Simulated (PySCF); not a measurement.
# IrBr6−: ligand-field states, part 3 of 3

PySCF 2.14.0. Atoms count from 0.

## Step 7: Ligand-field states: state-averaged CASSCF (bond length × 1.05) in water

The job: settings as JSON, then the geometry in Å.

```
{"job": {"kind": "lf", "basis": {"metal": "x2c-TZVPall", "ligand": "x2c-SVPall"}, "nevpt": true, "solvent": "water", "reuse": true}, "charge": -1, "metal": "Ir", "open_shell": "d4"}
Ir     0.000000     0.000000     0.000000
Br     0.000000     0.000000     2.551500
Br     0.000000     0.000000    -2.551500
Br     2.551500     0.000000     0.000000
Br    -2.551500     0.000000     0.000000
Br     0.000000     2.551500     0.000000
Br    -0.000000    -2.551500     0.000000
```

Level: state-averaged CASSCF of the metal d shell, SC-NEVPT2 on the averaged canonical orbitals, state-interaction spin-orbit coupling.

Log:

```text
basis functions 273, electrons 288, active (4e, 5o)
start from the orbitals of the previous structure
stage 1: DIIS on the effective Fock matrix, level shift 0.30
cycle   1  E = -33449.5334917342  dE = -3.345e+04  max|g| = 4.213e+01
cycle   2  E = -33449.8105617084  dE = -2.771e-01  max|g| = 2.120e-01
cycle   3  E = -33450.4774411202  dE = -6.669e-01  max|g| = 3.048e-01
cycle   4  E = -33449.8267054253  dE =  6.507e-01  max|g| = 1.749e-01
cycle   5  E = -33449.7925723421  dE =  3.413e-02  max|g| = 4.117e-01
cycle   6  E = -33450.0158950389  dE = -2.233e-01  max|g| = 5.013e-01
cycle   7  E = -33450.3163414368  dE = -3.004e-01  max|g| = 4.768e-01
cycle   8  E = -33450.4623903633  dE = -1.460e-01  max|g| = 3.276e-01
cycle   9  E = -33450.5137143486  dE = -5.132e-02  max|g| = 2.224e-01
cycle  10  E = -33450.5378066802  dE = -2.409e-02  max|g| = 1.622e-01
cycle  11  E = -33450.5530628032  dE = -1.526e-02  max|g| = 1.143e-01
cycle  12  E = -33450.5625361775  dE = -9.473e-03  max|g| = 6.972e-02
cycle  13  E = -33450.5665723132  dE = -4.036e-03  max|g| = 3.691e-02
cycle  14  E = -33450.5674873403  dE = -9.150e-04  max|g| = 2.479e-02
cycle  15  E = -33450.5675972007  dE = -1.099e-04  max|g| = 2.570e-02
stage 2: quasi-Newton rotations from the point of smallest gradient
cycle  18  E = -33450.5680370948  dE = -5.498e-04  max|g| = 8.355e-03
cycle  19  E = -33450.5683405904  dE = -3.035e-04  max|g| = 5.476e-03
cycle  20  E = -33450.5684664125  dE = -1.258e-04  max|g| = 3.322e-03
cycle  21  E = -33450.5684698242  dE = -3.412e-06  max|g| = 7.886e-04
cycle  22  E = -33450.5684702607  dE = -4.365e-07  max|g| = 2.204e-04
cycle  23  E = -33450.5684702767  dE = -1.596e-08  max|g| = 3.616e-05
cycle  24  E = -33450.5684702774  dE = -7.130e-10  max|g| = 8.888e-06
converged average energy = -33450.5684702774

 mult deg   label        CASSCF/cm-1   NEVPT2/cm-1
   3   3   3T1g                0.0           0.0
   1   3   1T2g             5801.5        5980.2
   1   2   1Eg              7215.6        6373.2
   1   1   1A1g            14540.8       13746.4
   5   2   5Eg             14321.2       20025.9
   3   2   3Eg             22066.9       26520.0
   3   3   3T1g            24447.8       29315.7
   3   3   3T2g            24758.0       29766.3
   3   1   3A1g            25297.0       30006.0
   3   1   3A2g            25880.2       30428.5
   3   2   3Eg             26092.5       30429.9
   1   1   1A2g            28081.1       32441.2
   1   3   1T2g            28022.4       32448.5
   1   3   1T1g            28909.2       33043.8
   1   2   1Eg             29612.7       33391.4
   1   1   1A1g            32997.1       35206.0
   3   3   3T2g            34878.6       35886.9
   3   3   3T1g            34831.0       36311.0
   1   3   1T1g            38689.4       39014.5
   1   3   1T2g            39521.4       39735.2
   5   3   5T2g            42047.2       48966.3
   3   3   3T2g            50002.9       54438.2
   3   3   3T1g            50578.6       54546.6
   3   3   3T2g            53632.4       55271.6
   3   3   3T1g            53480.0       56511.3
   3   2   3Eg             53534.8       56889.4
   1   3   1T2g            53499.7       57158.7
   1   2   1Eg             55518.5       58568.2
   1   1   1A1g            56253.5       58713.4
   1   3   1T2g            58048.6       59226.3
   3   3   3T1g            63407.9       60138.4
   1   3   1T1g            60226.1       60212.4
   1   1   1A2g            61022.3       60853.3
   3   1   3A2g            63479.9       62363.6
   1   2   1Eg             66369.4       63733.3
   1   3   1T2g            70637.4       65091.0
   1   2   1Eg             78324.4       67860.9
   1   1   1A1g            82803.7       70733.0
   3   3   3T1g            81616.4       76523.7
   3   3   3T2g            86095.8       77977.4
   1   3   1T1g            84290.2       78808.5
   1   3   1T2g            91283.5       79692.5
   1   1   1A1g           118235.7       88841.1

spin-orbit levels / cm-1
      0.00  x1  3T1g 0.88 1A1g 0.08
   3462.81  x3  3T1g 0.97
   5738.22  x3  3T1g 0.78 1T2g 0.19
   5915.06  x2  3T1g 0.82 1Eg 0.15
  12455.25  x3  1T2g 0.78 3T1g 0.20
  12677.35  x2  1Eg 0.82 3T1g 0.15
  20388.44  x1  1A1g 0.86 3T1g 0.09 3T1g 0.03
  24846.09  x1  5Eg 0.93 3T2g 0.05
  24847.55  x3  5Eg 0.88 3T1g 0.03 3T1g 0.03
  24850.19  x3  5Eg 0.91 3T2g 0.03
  24850.71  x1  5Eg 0.86 3T1g 0.05 3T1g 0.03
  24866.65  x2  5Eg 0.90 3T2g 0.03
  29967.00  x3  3Eg 0.62 3T1g 0.11 3T2g 0.09
  31100.01  x3  3Eg 0.79 1T2g 0.04 3Eg 0.04
  32651.36  x1  3T1g 0.84 5Eg 0.08
  32914.75  x3  3T1g 0.48 3A1g 0.14 3Eg 0.10
  33621.66  x2  3T2g 0.75 3T1g 0.07 3T1g 0.04
  34191.61  x3  3Eg 0.40 3T2g 0.25 1T2g 0.14
  34266.23  x3  3T2g 0.63 3Eg 0.19 3T1g 0.08
  34988.96  x3  3A2g 0.64 3T1g 0.11 3T2g 0.07
  35645.54  x3  3T1g 0.52 3A2g 0.17 3Eg 0.10
  35647.73  x3  3A1g 0.69 3T1g 0.16 3Eg 0.11
  35904.59  x2  3T1g 0.87 1Eg 0.04 3T2g 0.04
  36143.91  x3  3Eg 0.75 3T2g 0.11 3A1g 0.05
  36703.94  x3  3T2g 0.41 3Eg 0.25 3T1g 0.22
```

It took 3.9 min on 1 thread of Arm Neoverse N1, shared host; peak memory 0.68 GiB.

Warnings kept with the result: an active orbital is not mainly the metal shell.

An active orbital is only 47 % metal, under the run's own bar for a metal shell, so levels, ζ, ground spin and magnetism of this run may not be those of the metal's shell and are not read here.

## Step 8: Ligand-field states: state-averaged CASSCF (bond length × 1.09) in water

The job: settings as JSON, then the geometry in Å.

```
{"job": {"kind": "lf", "basis": {"metal": "x2c-TZVPall", "ligand": "x2c-SVPall"}, "nevpt": true, "solvent": "water", "reuse": true}, "charge": -1, "metal": "Ir", "open_shell": "d4"}
Ir     0.000000     0.000000     0.000000
Br     0.000000     0.000000     2.648700
Br     0.000000     0.000000    -2.648700
Br     2.648700     0.000000     0.000000
Br    -2.648700     0.000000     0.000000
Br     0.000000     2.648700     0.000000
Br    -0.000000    -2.648700     0.000000
```

Level: state-averaged CASSCF of the metal d shell, SC-NEVPT2 on the averaged canonical orbitals, state-interaction spin-orbit coupling.

Log:

```text
basis functions 273, electrons 288, active (4e, 5o)
start from the orbitals of the previous structure
stage 1: DIIS on the effective Fock matrix, level shift 0.30
cycle   1  E = -33449.3361354077  dE = -3.345e+04  max|g| = 4.269e+01
cycle   2  E = -33449.8749031762  dE = -5.388e-01  max|g| = 2.362e-01
cycle   3  E = -33449.9305605236  dE = -5.566e-02  max|g| = 7.022e-02
cycle   4  E = -33450.0253820700  dE = -9.482e-02  max|g| = 3.029e-01
cycle   5  E = -33450.3884664118  dE = -3.631e-01  max|g| = 3.378e-01
cycle   6  E = -33450.4852022019  dE = -9.674e-02  max|g| = 2.454e-01
cycle   7  E = -33450.4972414980  dE = -1.204e-02  max|g| = 2.436e-01
cycle   8  E = -33450.4858966283  dE =  1.134e-02  max|g| = 2.732e-01
cycle   9  E = -33450.4848170254  dE =  1.080e-03  max|g| = 2.795e-01
cycle  10  E = -33450.4758152036  dE =  9.002e-03  max|g| = 2.950e-01
cycle  11  E = -33450.4289696351  dE =  4.685e-02  max|g| = 3.568e-01
cycle  12  E = -33450.3649843150  dE =  6.399e-02  max|g| = 4.229e-01
cycle  13  E = -33450.3258264371  dE =  3.916e-02  max|g| = 4.538e-01
cycle  14  E = -33450.3176408256  dE =  8.186e-03  max|g| = 4.540e-01
cycle  15  E = -33450.2411042083  dE =  7.654e-02  max|g| = 5.098e-01
stage 2: quasi-Newton rotations from the point of smallest gradient
cycle  18  E = -33449.9382036646  dE = -7.643e-03  max|g| = 6.179e-02
cycle  19  E = -33449.9839233963  dE = -4.572e-02  max|g| = 1.041e-01
cycle  20  E = -33450.1154863453  dE = -1.316e-01  max|g| = 2.355e-01
cycle  22  E = -33450.3191720488  dE = -2.037e-01  max|g| = 3.007e-01
cycle  23  E = -33450.4736491332  dE = -1.545e-01  max|g| = 1.579e-01
cycle  25  E = -33450.5406178404  dE = -6.697e-02  max|g| = 8.063e-02
cycle  26  E = -33450.5525384279  dE = -1.192e-02  max|g| = 6.823e-02
cycle  28  E = -33450.5569140648  dE = -4.376e-03  max|g| = 3.213e-02
cycle  29  E = -33450.5583974388  dE = -1.483e-03  max|g| = 9.946e-03
cycle  30  E = -33450.5585343023  dE = -1.369e-04  max|g| = 5.699e-03
cycle  31  E = -33450.5585889977  dE = -5.470e-05  max|g| = 9.645e-04
cycle  32  E = -33450.5585903582  dE = -1.361e-06  max|g| = 2.782e-04
cycle  33  E = -33450.5585904566  dE = -9.840e-08  max|g| = 2.746e-05
cycle  34  E = -33450.5585904593  dE = -2.692e-09  max|g| = 1.448e-05
cycle  35  E = -33450.5585904596  dE = -3.201e-10  max|g| = 4.637e-06
converged average energy = -33450.5585904596

 mult deg   label        CASSCF/cm-1   NEVPT2/cm-1
   3   3   3T1g                0.0           0.0
   1   3   1T2g             6004.3        6460.3
   1   2   1Eg              7342.6        6742.4
   1   1   1A1g            14423.2       15097.2
   5   2   5Eg              9792.2       18980.6
   3   2   3Eg             17414.1       25319.0
   3   3   3T1g            20316.9       28888.5
   3   3   3T2g            20629.2       29350.2
   3   1   3A1g            21182.5       29522.3
   3   2   3Eg             21896.8       29973.8
   3   1   3A2g            21686.1       29990.2
   1   1   1A2g            23885.5       31878.7
   1   3   1T2g            23789.5       31896.4
   1   3   1T1g            24684.7       32577.9
   1   2   1Eg             25410.5       32791.6
   1   1   1A1g            29395.3       34423.3
   3   3   3T2g            30731.8       35631.5
   3   3   3T1g            30602.4       36111.5
   1   3   1T1g            34455.7       38636.7
   1   3   1T2g            35289.6       39402.4
   5   3   5T2g            34830.4       46350.2
   3   3   3T2g            42654.4       51324.5
   3   3   3T1g            43351.8       51492.6
   3   3   3T2g            46278.3       52035.4
   3   3   3T1g            46563.4       53708.1
   1   3   1T2g            46121.4       53876.6
   3   2   3Eg             46417.0       54215.6
   1   2   1Eg             48518.4       55704.9
   1   1   1A1g            49296.4       55825.4
   1   3   1T2g            51023.6       56185.0
   3   3   3T1g            55939.8       56626.3
   1   3   1T1g            53234.0       57143.2
   1   1   1A2g            53866.3       57874.4
   3   1   3A2g            56846.9       59676.2
   1   2   1Eg             59435.9       60697.7
   1   1   1A1g           109222.1       61480.1
   1   3   1T2g            63575.6       61710.6
   1   2   1Eg             71193.1       64402.4
   1   1   1A1g            75907.4       67088.1
   3   3   3T1g            72906.8       67354.3
   3   3   3T2g            77296.8       68456.7
   1   3   1T2g            82373.1       69259.0
   1   3   1T1g            75493.1       69366.7

spin-orbit levels / cm-1
      0.00  x1  3T1g 0.89 1A1g 0.07
   3412.17  x3  3T1g 0.97
   5767.28  x3  3T1g 0.80 1T2g 0.18
   5941.78  x2  3T1g 0.83 1Eg 0.14
  12831.17  x3  1T2g 0.79 3T1g 0.18
  12952.89  x2  1Eg 0.84 3T1g 0.14
  21484.73  x1  1A1g 0.84 3T1g 0.09 3T1g 0.04
  23772.57  x1  5Eg 0.93 3T2g 0.05
  23787.73  x3  5Eg 0.92 3T2g 0.03
  23799.61  x3  5Eg 0.88
  23809.69  x1  5Eg 0.87 3T1g 0.04
  23817.05  x2  5Eg 0.90
  28944.39  x3  3Eg 0.69 3T1g 0.08 3T2g 0.07
  29911.35  x3  3Eg 0.83 1T2g 0.04
  32143.61  x1  3T1g 0.84 5Eg 0.07 1A1g 0.04
  32320.73  x3  3T1g 0.51 3A1g 0.16 3Eg 0.09
  33083.07  x2  3T2g 0.75 3T1g 0.07 3T1g 0.04
  33582.90  x3  3T2g 0.66 3Eg 0.14 3T1g 0.07
  33666.07  x3  3Eg 0.41 3T2g 0.25 1T2g 0.15
  34447.60  x3  3A2g 0.66 3T1g 0.10 3T2g 0.08
  35082.15  x3  3A1g 0.68 3T1g 0.17 3Eg 0.10
  35083.99  x3  3T1g 0.49 3A2g 0.16 3Eg 0.11
  35405.03  x2  3T1g 0.86 1Eg 0.05 3T2g 0.04
  35613.01  x3  3Eg 0.73 3T2g 0.13 3A1g 0.05
  36199.45  x3  3T2g 0.40 3T1g 0.24 3Eg 0.24
```

Run time: 5 min. Hardware: 1 thread of Arm Neoverse N1, shared host; peak memory 0.68 GiB.

Warnings kept with the result: an active orbital is not mainly the metal shell.

An active orbital is only 45 % metal, under the run's own bar for a metal shell, so levels, ζ, ground spin and magnetism of this run may not be those of the metal's shell and are not read here.

## Step 9: Outcome

What follows sums up all 3 parts.

```
           quantity                          value
ligand-field states  no level gives a usable value
```

In words: Steps 2, 3, 4, 5, 6, 7, 8 are set aside: its active space failed the test for the metal's shell.
